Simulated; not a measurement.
# Li3Sc: structure types compared, part 2 of 2

Which of 2 starting structures gives the lowest energy for Li3Sc? Each is relaxed alike.

DFT PBE, scalar-relativistic, plane waves, PAW.

### Step 9. The relaxation (candidate B)

File input.yaml:

```yaml
crystal:
  lattice:
    - [-2.103812101, 2.103812101, 4.6994244334]
    - [2.103812101, -2.103812101, 4.6994244334]
    - [2.103812101, 2.103812101, -4.6994244334]
  atoms:
    - { symbol: Li, position: [0.5, 0.5, 0.0] }
    - { symbol: Li, position: [0.25, 0.75, 0.5] }
    - { symbol: Li, position: [0.75, 0.25, 0.5] }
    - { symbol: Sc, position: [0.0, 0.0, 0.0] }
basis:
  ecutwfc: 420
kpoints:
  mp_grid: { grid: [16, 16, 16] }
hamiltonian:
  xc: pbe
scf:
  occupations: { method: gaussian, width: 0.1 }
output:
  forces: true
  stress: true
  eigenvalues: true
  write_density: true
  write_potential: true
  elf: true
  volumetric_format: npy
relax:
  adjacent_minimum: "off"
  f_tol: 0.01
  max_steps: 80
  cell: { stress_tol: 0.05 }
```

On the command line:

```
> dft run input.yaml --threads 1 --pin off --max-ram 2560MiB --backend cpu --events-out ev --progress --plain --runs-dir out
```

The program printed:

```text
Warning: RAYON_NUM_THREADS=1 ignored (pool sized by the plan → 1); use --threads N
Engine: dft, aarch64-unknown-linux-gnu
Pseudopotentials: kind: paw
Pseudopotential: Li, paw, valence charge 3, recommended cutoff 420 eV (normal), Li.paw
Pseudopotential: Sc, paw, valence charge 11, recommended cutoff 420 eV (normal), Sc.paw
Functional definition: PBE
  parameter kappa = 0.804
  parameter beta = 0.06672455060314922
  exchange = pbe_x(kappa = kappa, mu = beta*pi^2/3)
  correlation = pbe_c(beta = beta)
Crystal: 4 atoms, lattice volume = 83.199 Å³
Basis set: ecut = 420 eV, 1627 PW (Γ), exchange–correlation on 80×80×80 points (8 copies of the dense FFT grid, shifted against one another)
Bands: 14, of which v1, the nominal top of the filled ones, is band 10 counted from 1 (9 counted from 0)
Symmetry: 16 space group operations
Space group: I4/mmm (ITA 139), of the structure as read, at distance tolerance 4.4e-5 Å
k-points: 349 of 4096
Non-local potential: Li, projectors of the file, l = 0: 3, l = 1: 2, l = 2: 1
Non-local potential: Sc, projectors of the file, l = 0: 3, l = 1: 2, l = 2: 3, l = 3: 1
PAW form: soft (Blöchl's): semilocal exchange-correlation on the pseudo side does not see the compensation charge
PAW one-centre angular grid: Li, 110 points (default); XC on 64 Gauss nodes
PAW one-centre angular grid: Sc, 590 points (default); XC on 64 Gauss nodes
Initial density: superposition of atomic densities (neutral atoms: chi_scale 0, normalization atom), corrected by the library's trained network
Initial wavefunctions: pseudopotential atomic-orbital guess
Functional: x = pbe(κ = 0.804, μ = 0.2195149727645171), c = pbe(β = 0.06672455060314922)
SCF iter   1: F=—  HF=-2749.044543 eV  |F-HF|=—  |Δ(HF+E_count)|=         —  Δρ=3.48e-3  dr2=6.36e-3  ethr=1.77e-3  ⟨swp⟩=4.0  Hψ=19714  notcnv=0
preconditioner: auto → Kerker (q_TF=auto, 2.151 Å⁻¹)  [metal: Δε(μ)=0.001 eV  Ē_g=2.094 eV  σ=0.100 eV  W_gap=0.00  n_scr=14 (ndim 8)  ℏωp=10.0 eV  f_vac=0.000  D(μ)=3.76/eV (n_scr^D=32)]
SCF iter   2: F=—  HF=-2749.045081 eV  |F-HF|=—  |Δ(HF+E_count)|=   5.38e-4  Δρ=2.24e-3  dr2=2.40e-3  ethr=3.18e-5  ⟨swp⟩=1.0  Hψ=7678  notcnv=0
SCF iter   3: F=—  HF=-2749.045801 eV  |F-HF|=—  |Δ(HF+E_count)|=   7.20e-4  Δρ=8.38e-4  dr2=1.00e-3  ethr=1.20e-5  ⟨swp⟩=2.3  Hψ=6852  notcnv=0
SCF iter   4: F=—  HF=-2749.045669 eV  |F-HF|=—  |Δ(HF+E_count)|=   1.33e-4  Δρ=2.20e-4  dr2=6.03e-5  ethr=5.02e-6  ⟨swp⟩=2.0  Hψ=5619  notcnv=0
SCF iter   5: F=—  HF=-2749.045657 eV  |F-HF|=—  |Δ(HF+E_count)|=   1.14e-5  Δρ=5.19e-5  dr2=2.73e-6  ethr=3.02e-7  ⟨swp⟩=2.0  Hψ=5726  notcnv=0
SCF iter   6: F=—  HF=-2749.045657 eV  |F-HF|=—  |Δ(HF+E_count)|=   3.16e-7  Δρ=1.35e-5  dr2=1.47e-7  ethr=1.36e-8  ⟨swp⟩=2.2  Hψ=6121  notcnv=0
SCF iter   7: F=-2749.045657 eV  HF=-2749.045657 eV  |F-HF|=8.16e-10  |Δ(HF+E_count)|=   4.47e-8  Δρ=2.84e-6  dr2=8.49e-9  ethr=5.00e-10  ⟨swp⟩=6.4  Hψ=21940  notcnv=0
SCF 1 converged in 7 iterations: F = -2749.045657 eV  dr2 = 8.49e-9
relax step   1: F+E_penalty+E_count = -2749.04565696 eV  Δ(F+E_penalty+E_count) = +0.000e0 eV  max|allowed force component| = 4.337e-18 eV/Å  Δτ_max = 0.0000 Å  P = -0.280 GPa  Ω = 83.199 Å³  (7 SCF iters, dr2 threshold 1.00e-7 eV, accepted)
Crystal: 4 atoms, lattice volume = 82.176 Å³
Basis set: ecut = 420 eV, 1571 PW (Γ), exchange–correlation on 80×80×80 points (8 copies of the dense FFT grid, shifted against one another)
Initial density: handed on by an earlier stage of this run
Initial wavefunctions: those handed on with the density
iter 1 solved again at ethr=2.45e-6 eV; its pass at ethr=3.10e-3 eV (dr2=4.90e-4 eV) is discarded
SCF iter   1: F=—  HF=-2749.048923 eV  |F-HF|=—  |Δ(HF+E_count)|=         —  Δρ=4.84e-4  dr2=4.56e-4  ethr=2.45e-6  ⟨swp⟩=2.0  Hψ=28936  notcnv=0
preconditioner: auto → Kerker (q_TF=auto, 2.156 Å⁻¹)  [metal: Δε(μ)=0.001 eV  Ē_g=2.113 eV  σ=0.100 eV  W_gap=0.00  n_scr=14 (ndim 8)  ℏωp=10.0 eV  f_vac=0.000  D(μ)=3.73/eV (n_scr^D=32)]
SCF iter   2: F=—  HF=-2749.048849 eV  |F-HF|=—  |Δ(HF+E_count)|=   7.43e-5  Δρ=2.17e-4  dr2=3.43e-5  ethr=2.28e-6  ⟨swp⟩=2.0  Hψ=5663  notcnv=0
SCF iter   3: F=—  HF=-2749.048842 eV  |F-HF|=—  |Δ(HF+E_count)|=   7.16e-6  Δρ=1.12e-4  dr2=1.66e-5  ethr=1.71e-7  ⟨swp⟩=2.8  Hψ=8451  notcnv=0
SCF iter   4: F=—  HF=-2749.048842 eV  |F-HF|=—  |Δ(HF+E_count)|=   2.85e-7  Δρ=5.77e-5  dr2=4.06e-6  ethr=8.31e-8  ⟨swp⟩=1.0  Hψ=4886  notcnv=0
SCF iter   5: F=-2749.048842 eV  HF=-2749.048842 eV  |F-HF|=1.06e-7  |Δ(HF+E_count)|=   3.93e-7  Δρ=1.25e-5  dr2=2.53e-7  ethr=2.00e-9  ⟨swp⟩=5.2  Hψ=26653  notcnv=0
SCF 2 converged in 5 iterations: F = -2749.048842 eV  dr2 = 2.53e-7
relax step   2: F+E_penalty+E_count = -2749.04884173 eV  Δ(F+E_penalty+E_count) = -3.185e-3 eV  max|allowed force component| = 3.036e-18 eV/Å  Δτ_max = 0.0000 Å  P = -0.020 GPa  Ω = 82.176 Å³  energy of the carried Pulay correction = +5.705e-5 eV  (5 SCF iters, dr2 threshold 4.00e-7 eV, accepted)
Crystal: 4 atoms, lattice volume = 81.823 Å³
iter 1 solved again at ethr=1.20e-6 eV; its pass at ethr=3.10e-3 eV (dr2=2.41e-4 eV) is discarded
SCF iter   1: F=—  HF=-2749.050542 eV  |F-HF|=—  |Δ(HF+E_count)|=         —  Δρ=4.11e-4  dr2=2.07e-4  ethr=1.20e-6  ⟨swp⟩=2.1  Hψ=33059  notcnv=0
preconditioner: auto → Kerker (q_TF=auto, 2.157 Å⁻¹)  [metal: Δε(μ)=0.005 eV  Ē_g=2.118 eV  σ=0.100 eV  W_gap=0.03  n_scr=14 (ndim 8)  ℏωp=10.1 eV  f_vac=0.000  D(μ)=3.77/eV (n_scr^D=32)]
SCF iter   2: F=—  HF=-2749.050514 eV  |F-HF|=—  |Δ(HF+E_count)|=   2.78e-5  Δρ=2.08e-4  dr2=6.22e-5  ethr=1.04e-6  ⟨swp⟩=1.1  Hψ=4914  notcnv=0
SCF iter   3: F=—  HF=-2749.050510 eV  |F-HF|=—  |Δ(HF+E_count)|=   4.77e-6  Δρ=9.97e-5  dr2=1.80e-5  ethr=3.11e-7  ⟨swp⟩=2.1  Hψ=5904  notcnv=0
SCF iter   4: F=—  HF=-2749.050508 eV  |F-HF|=—  |Δ(HF+E_count)|=   2.04e-6  Δρ=3.18e-5  dr2=1.22e-6  ethr=8.99e-8  ⟨swp⟩=2.0  Hψ=5590  notcnv=0
SCF iter   5: F=-2749.050507 eV  HF=-2749.050507 eV  |F-HF|=3.99e-9  |Δ(HF+E_count)|=   1.76e-7  Δρ=6.90e-6  dr2=4.44e-8  ethr=1.08e-9  ⟨swp⟩=5.2  Hψ=26794  notcnv=0
SCF 3 converged in 5 iterations: F = -2749.050507 eV  dr2 = 4.44e-8
relax step   3: F+E_penalty+E_count = -2749.05050737 eV  Δ(F+E_penalty+E_count) = -1.666e-3 eV  max|allowed force component| = 6.505e-18 eV/Å  Δτ_max = 0.0000 Å  P = +0.060 GPa  Ω = 81.823 Å³  energy of the carried Pulay correction = +8.037e-5 eV  (5 SCF iters, dr2 threshold 2.16e-7 eV, accepted)
Crystal: 4 atoms, lattice volume = 82.000 Å³
Basis set: ecut = 420 eV, 1575 PW (Γ), exchange–correlation on 80×80×80 points (8 copies of the dense FFT grid, shifted against one another)
iter 1 solved again at ethr=1.39e-7 eV; its pass at ethr=3.10e-3 eV (dr2=2.78e-5 eV) is discarded
SCF iter   1: F=—  HF=-2749.050635 eV  |F-HF|=—  |Δ(HF+E_count)|=         —  Δρ=1.62e-4  dr2=3.78e-5  ethr=1.39e-7  ⟨swp⟩=2.0  Hψ=28122  notcnv=0
preconditioner: auto → Kerker (q_TF=auto, 2.157 Å⁻¹)  [metal: Δε(μ)=0.001 eV  Ē_g=2.113 eV  σ=0.100 eV  W_gap=0.01  n_scr=14 (ndim 8)  ℏωp=10.0 eV  f_vac=0.000  D(μ)=3.79/eV (n_scr^D=32)]
SCF iter   2: F=—  HF=-2749.050629 eV  |F-HF|=—  |Δ(HF+E_count)|=   5.40e-6  Δρ=8.22e-5  dr2=8.83e-6  ethr=1.39e-7  ⟨swp⟩=2.1  Hψ=5893  notcnv=0
SCF iter   3: F=—  HF=-2749.050627 eV  |F-HF|=—  |Δ(HF+E_count)|=   2.28e-6  Δρ=3.99e-5  dr2=2.88e-6  ethr=4.41e-8  ⟨swp⟩=1.2  Hψ=5097  notcnv=0
SCF iter   4: F=—  HF=-2749.050627 eV  |F-HF|=—  |Δ(HF+E_count)|=   4.27e-7  Δρ=1.05e-5  dr2=1.83e-7  ethr=1.44e-8  ⟨swp⟩=2.0  Hψ=5964  notcnv=0
SCF iter   5: F=-2749.050627 eV  HF=-2749.050627 eV  |F-HF|=1.04e-8  |Δ(HF+E_count)|=   3.11e-8  Δρ=3.73e-6  dr2=1.54e-8  ethr=1.03e-10  ⟨swp⟩=5.0  Hψ=26508  notcnv=0
SCF 4 converged in 5 iterations: F = -2749.050627 eV  dr2 = 1.54e-8
relax step   4: F+E_penalty+E_count = -2749.05062670 eV  Δ(F+E_penalty+E_count) = -1.193e-4 eV  max|allowed force component| = 3.469e-18 eV/Å  Δτ_max = 0.0000 Å  P = +0.006 GPa  Ω = 82.000 Å³  energy of the carried Pulay correction = +7.198e-5 eV  (5 SCF iters, dr2 threshold 2.06e-8 eV, accepted)
Initial wavefunctions: pseudopotential atomic-orbital guess (no wavefunctions were taken with the density)
iter 1 solved again at ethr=2.27e-9 eV; its pass at ethr=3.10e-3 eV (dr2=4.55e-7 eV) is discarded
SCF iter   1: F=—  HF=-2749.050549 eV  |F-HF|=—  |Δ(HF+E_count)|=         —  Δρ=3.97e-5  dr2=8.52e-8  ethr=2.27e-9  ⟨swp⟩=3.1  Hψ=36611  notcnv=0
preconditioner: auto → Kerker (q_TF=auto, 2.157 Å⁻¹)  [metal: Δε(μ)=0.001 eV  Ē_g=2.115 eV  σ=0.100 eV  W_gap=0.01  n_scr=14 (ndim 8)  ℏωp=10.0 eV  f_vac=0.000  D(μ)=3.79/eV (n_scr^D=32)]
SCF iter   2: F=—  HF=-2749.050553 eV  |F-HF|=—  |Δ(HF+E_count)|=   3.53e-6  Δρ=1.99e-5  dr2=2.11e-8  ethr=4.26e-10  ⟨swp⟩=2.9  Hψ=8401  notcnv=0
SCF iter   3: F=—  HF=-2749.050554 eV  |F-HF|=—  |Δ(HF+E_count)|=   9.90e-7  Δρ=5.05e-6  dr2=4.35e-9  ethr=1.05e-10  ⟨swp⟩=2.1  Hψ=6400  notcnv=0
SCF iter   4: F=—  HF=-2749.050554 eV  |F-HF|=—  |Δ(HF+E_count)|=   5.66e-8  Δρ=5.53e-7  dr2=3.39e-10  ethr=2.18e-11  ⟨swp⟩=2.7  Hψ=8004  notcnv=0
SCF iter   5: F=-2749.050554 eV  HF=-2749.050554 eV  |F-HF|=5.46e-12  |Δ(HF+E_count)|=  5.00e-11  Δρ=1.62e-7  dr2=3.67e-11  ethr=1.00e-12  ⟨swp⟩=3.7  Hψ=19421  notcnv=0
SCF 5 converged in 5 iterations: F = -2749.050554 eV  dr2 = 3.67e-11
relax step   5: F+E_penalty+E_count = -2749.05055381 eV  Δ(F+E_penalty+E_count) = +7.289e-5 eV  max|allowed force component| = 3.903e-18 eV/Å  Δτ_max = 0.0000 Å  P = +0.006 GPa  Ω = 82.000 Å³  stress off target by 9.17e-3 GPa  SCF on the basis re-selected at this cell (its energy is not comparable with the rows above)  (5 SCF iters)
basis re-selected at this cell: Δ(F+E_penalty+E_count) = +7.289e-5 eV, ΔP = -0.000 GPa vs the last step (what re-selecting the basis moved, of the pressure what is left beyond the Pulay correction that the steps carried, after the strain that the cell walked since its last selection, with what the two solves' SCF thresholds leave and, on support functions, any second-order correction that the steps lacked; it is no measure of the basis error at this ecutwfc). This SCF's stress stands 9.17e-3 GPa from its target on what of the cell is left free (relax.cell.stress_tol is 5.00e-2 GPa) and its largest allowed force component is 3.90e-18 eV/Å (relax.f_tol is 1.00e-2 eV/Å): within both
SCF converged after 5 iterations
Free energy (F): -2749.050554 eV
Harris-Foulkes:  -2749.050554 eV  (|F-HF|=5.46e-12)
Internal energy: -2749.031610 eV  (E = F + TS)
E sigma→0 (E₀):  -2749.041082 eV
Entropy (-TS):   -0.018944 eV (-4.736 meV/atom)
Fermi energy:    3.560494 eV
--- Per-component energies (eV) ---
  E_band       = -486.347954
  E_kinetic    = 322.920604
  E_local      = -1453.886962  (includes V_loc(G=0)·N_el)
  E_nonlocal   = -15.856154
  E_hartree    = 490.625213
  E_xc         = -133.728362
  E_vxc        = -166.911795  (∫ρ·V_xc dr)
  E_paw        = -1018.531806  (= ΣΔE_a)
  E_vpaw       = -153.864084  (= ΣTr[D̂ρ^β])
  E_aug_tail   = 0.000039  (compensation charges beyond the density's cutoff)
  E_ewald      = -940.574182
  E_smearing   = -0.018944  (= −TS)
  E_closure    = 0.000000  (closes the sum)
  Σ components = -2749.050554   (vs F -2749.050554, Δ=0.00e0)
--- Forces (eV/Å), atoms counted from 1 ---
  atom   1  Li     0.00000000    -0.00000000    -0.00000000
  atom   2  Li    -0.00000000     0.00000000     0.00000000
  atom   3  Li     0.00000000     0.00000000     0.00000000
  atom   4  Sc    -0.00000000     0.00000000     0.00000000
  max |Σ_I F_I| component: 5.20e-18 eV/Å
--- Stress (GPa, compression-positive) ---
        0.009165       0.000000       0.000000
        0.000000       0.009165       0.000000
        0.000000       0.000000       0.000960
  P = ⅓ Tr σ = 0.0064 GPa (0.064 kbar)
--- Band table (eV; the first three rows and the last of 349) ---
  k-point 0: bands = ["-46.8395", "-42.3428", "-42.3270", "-42.1362", "-25.5148", "-25.3983", "-25.3983", "-0.5193", "3.5970", "3.8659", "4.1492", "4.1492", "4.6548", "5.0440"]
  k-point 1: bands = ["-46.8395", "-42.3425", "-42.3273", "-42.1362", "-25.5148", "-25.3988", "-25.3987", "-0.4627", "3.5888", "3.8832", "4.0102", "4.1239", "4.8422", "4.9570"]
  k-point 2: bands = ["-46.8394", "-42.3416", "-42.3281", "-42.1362", "-25.5146", "-25.4000", "-25.3998", "-0.2935", "3.5694", "3.8041", "3.9296", "4.0534", "4.7359", "5.1645"]
  k-point 348: bands = ["-46.8394", "-42.3426", "-42.3270", "-42.1364", "-25.5153", "-25.3985", "-25.3985", "0.6217", "1.4163", "3.6751", "4.4522", "4.8041", "4.8041", "5.0799"]
--- Relaxed structure (4 steps of the walk, 4 accepted, 1 SCFs on fresh bases) ---
  F+E_penalty+E_count = -2749.05055381 eV   max|allowed force component| = 3.903e-18 eV/Å   (the final SCF, on the basis selected at the relaxed cell)
  cell:  # Å, volume = 82.0002 Å³
    - [-2.1200443394331763, 2.1200443394331763, 4.561053669354595]
    - [2.1200443394331763, -2.1200443394331763, 4.561053669354595]
    - [2.1200443394331763, 2.1200443394331763, -4.561053669354595]
  atoms:
    - { symbol: Li, position: [0.5, 0.5, 6.877695805609572e-35] }
    - { symbol: Li, position: [0.25, 0.75, 0.5] }
    - { symbol: Li, position: [0.75, 0.25, 0.5] }
    - { symbol: Sc, position: [2.0883676593380304e-35, 7.807680790628426e-35, 4.0028486979840167e-35] }
```

It took 2.1 min on 1 thread of Arm Neoverse V1, shared host; peak memory 0.68 GiB.

Relaxation path:

| step | energy from step 1 (eV/cell) | largest force component (eV/Å) | pressure (GPa) | volume (Å³) |
| --- | --- | --- | --- | --- |
| 1 | 0.0000 | 0.0000 | -0.28 | 83.20 |
| 2 | -0.0032 | 0.0000 | -0.02 | 82.18 |
| 3 | -0.0048 | 0.0000 | 0.06 | 81.82 |
| 4 | -0.0050 | 0.0000 | 0.01 | 82.00 |
| 5 | -0.0049 | 0.0000 | 0.01 | 82.00 |

Step 1 is the start. Step 5 repeats the geometry before it on a plane-wave basis chosen anew for that cell, so its energy need not be comparable with the rows above.

Lengths and angles in the start's conventional setting:

|  | before | after | change |
| --- | --- | --- | --- |
| a (Å) | 4.208 | 4.240 | +0.8 % |
| b (Å) | 4.208 | 4.240 | +0.8 % |
| c (Å) | 9.399 | 9.122 | -2.9 % |
| volume (Å³/atom) | 20.80 | 20.50 | -1.4 % |
| shortest distance (Å) | 2.975 | 2.998 | +0.8 % |
| space group (0.01 Å) | I4/mmm | I4/mmm | same |

Forces and stress were held to the start's 16 operations: a distortion of lower symmetry was not tested.

The maps below are laid out on this run's own conventional cell (a, b, c = 4.240, 4.240, 9.122 Å).

Density in a lattice plane of the grid's cell (edges 4.24 and 9.12 Å, at 0.000 of the third edge), which holds Li and Sc.

Ten even steps from ' ' (0.06 e/Å³) to '@' (9.48 e/Å³):
```
++--                  --
                        
                        
            ..          
          --@@--        
            ..          
                        
                        
..                      
@@--                  --
..                      
                        
                        
            ..          
          --@@--        
            ..          
                        
                        
++--                  --
##**::              ::**
```
Columns run along the first of these edges and rows up along the second, over one cell in 12 and 20 even steps from the bottom left corner. Atoms in the plane (fractional): Li at (0.00, 0.50), Li at (0.50, 0.25), Li at (0.50, 0.75), Sc at (0.00, 0.00).

ELF in the same plane.

Ten even steps from ' ' (0.01) to '@' (1.00):
```
**##++..--######--..++##
--::....==******==....::
....::--::..  ..::--::..
======::  ::**::  ::====
****++..  @@@@@@  ..++**
******::  ::**::  --****
++++**++--..  ..--++**++
    --++**********++--  
**::  --**######**--  ::
@@@@  ::**##%%##**::  @@
**::  --**######**--  ::
    --++**********++--  
++++**++--..  ..--++**++
******--  ::**::  ::****
****++..  @@@@@@  ..++**
======::  ::**::  ::====
....::--::..  ..::--::..
--::....==******==....::
**##++..--######--..++##
  ++##::::##%%##::::##++
```
Columns run along the first of these edges and rows up along the second, over one cell in 12 and 20 even steps from the bottom left corner. Atoms in the plane (fractional): Li at (0.00, 0.50), Li at (0.50, 0.25), Li at (0.50, 0.75), Sc at (0.00, 0.00).

Both are smooth fields of the valence electrons: close to the nuclei they are not physical.

The highest ELF values outside the cores: 0.80 between the atoms, 2.1 Å from Li.

### Step 10. Changing settings: xc lda

File input.yaml:

```yaml
crystal:
  lattice:
    - [-2.1200443394, 2.1200443394, 4.5610536694]
    - [2.1200443394, -2.1200443394, 4.5610536694]
    - [2.1200443394, 2.1200443394, -4.5610536694]
  atoms:
    - { symbol: Li, position: [0.5, 0.5, 0.0] }
    - { symbol: Li, position: [0.25, 0.75, 0.5] }
    - { symbol: Li, position: [0.75, 0.25, 0.5] }
    - { symbol: Sc, position: [0.0, 0.0, 0.0] }
basis:
  ecutwfc: 420
kpoints:
  mp_grid: { grid: [16, 16, 16] }
hamiltonian:
  xc: lda
scf:
  occupations: { method: gaussian, width: 0.1 }
output:
  forces: true
  eigenvalues: true
  stress: true
```

On the command line:

```
> dft run input.yaml --threads 1 --pin off --max-ram 2560MiB --backend cpu --events-out ev --progress --plain --runs-dir out
```

The program printed, cut to the lines that bear on the results:

```text
Warning: RAYON_NUM_THREADS=1 ignored (pool sized by the plan → 1); use --threads N
[...]
[... 3 set-up lines as earlier in the session ...]
Functional definition: SPW92
[...]
Crystal: 4 atoms, lattice volume = 82.000 Å³
Basis set: ecut = 420 eV, 1575 PW (Γ)
Bands: 14, of which v1, the nominal top of the filled ones, is band 10 counted from 1 (9 counted from 0)
[... 1 set-up line as earlier in the session ...]
Space group: I4/mmm (ITA 139), of the structure as read, at distance tolerance 4.3e-5 Å
k-points: 349 of 4096
[...]
SCF iter   1: F=—  HF=-2693.019953 eV  |F-HF|=—  |Δ(HF+E_count)|=         —  Δρ=6.70e-3  dr2=4.27e-2  ethr=1.77e-3  ⟨swp⟩=4.0  Hψ=19876  notcnv=0
[...]
SCF iter   7: F=-2692.999221 eV  HF=-2692.999221 eV  |F-HF|=7.32e-9  |Δ(HF+E_count)|=   1.00e-8  Δρ=4.38e-6  dr2=2.13e-8  ethr=5.00e-10  ⟨swp⟩=3.9  Hψ=15001  notcnv=0
[...]
SCF converged after 7 iterations
Free energy (F): -2692.999221 eV
[...]
E sigma→0 (E₀):  -2692.989316 eV
Entropy (-TS):   -0.019810 eV (-4.952 meV/atom)
Fermi energy:    3.383577 eV
[...]
--- Forces (eV/Å), atoms counted from 1 ---
  atom   1  Li     0.00000000     0.00000000     0.00000000
  atom   2  Li     0.00000000    -0.00000000     0.00000000
  atom   3  Li     0.00000000     0.00000000     0.00000000
  atom   4  Sc     0.00000000     0.00000000     0.00000000
[...]
--- Stress (GPa, compression-positive) ---
       -1.748443       0.000000       0.000000
        0.000000      -1.748443       0.000000
        0.000000       0.000000      -1.671655
  P = ⅓ Tr σ = -1.7228 GPa (-17.228 kbar)
--- Band table (eV; the first three rows and the last of 349) ---
  k-point 0: bands = ["-46.4687", "-41.6229", "-41.6053", "-41.4150", "-25.4186", "-25.3131", "-25.3131", "-0.6440", "3.4193", "3.6757", "3.9338", "3.9338", "4.4735", "4.7993"]
[...]
```

It took 21 s on 1 thread of Arm Neoverse V1, shared host; peak memory 0.59 GiB.

```
    run     ending   energy change  pressure (GPa)  gap (eV)  force (eV/Å)  cycles     time
 step 9  converged               -             0.0      0.00          0.00       -  2.1 min
variant  converged  not comparable            -1.7      0.00          0.00       7     21 s
```

After a change of functional the difference of the totals has no physical meaning; the pressure goes from 0.0 to -1.7 GPa. At this fixed cell a lower pressure means that this functional prefers a smaller volume than the reference.

### Step 11. What came out

The summary covers parts 1 to 2.

Formation energies count from the elements, computed with the same settings in runs not shown here.

Rows marked E are candidates relaxed earlier by the same steps.

```
candidate                                 start  space group at the end  atoms  volume (Å³/atom)  energy above the lowest (meV/atom)  gap on the mesh (eV)  formation energy (eV/atom)
        A             A15 type (Pm-3n, No. 223)                   Pm-3n      8             19.79                                 0.0                  0.00                      +0.204
        B  TiAl3 (D0_22) type (I4/mmm, No. 139)                  I4/mmm      4             20.50                                 3.3                  0.00                      +0.207
       E2    Cu3Au (L1_2) type (Pm-3m, No. 221)                   Pm-3m      4             21.37                                45.4                  0.00                      +0.249
       E1           Li3N type (P6/mmm, No. 191)                  P6/mmm      4             36.00                               668.0                  0.00                      +0.872
```

The lowest is A, in Pm-3n; B follows 3 meV/atom higher. The ranking holds among these candidates alone. The lowest formation energy here, +0.20 eV/atom, is positive, so the elements lie lower than the structures tried; another structure of the compound can lie lower.
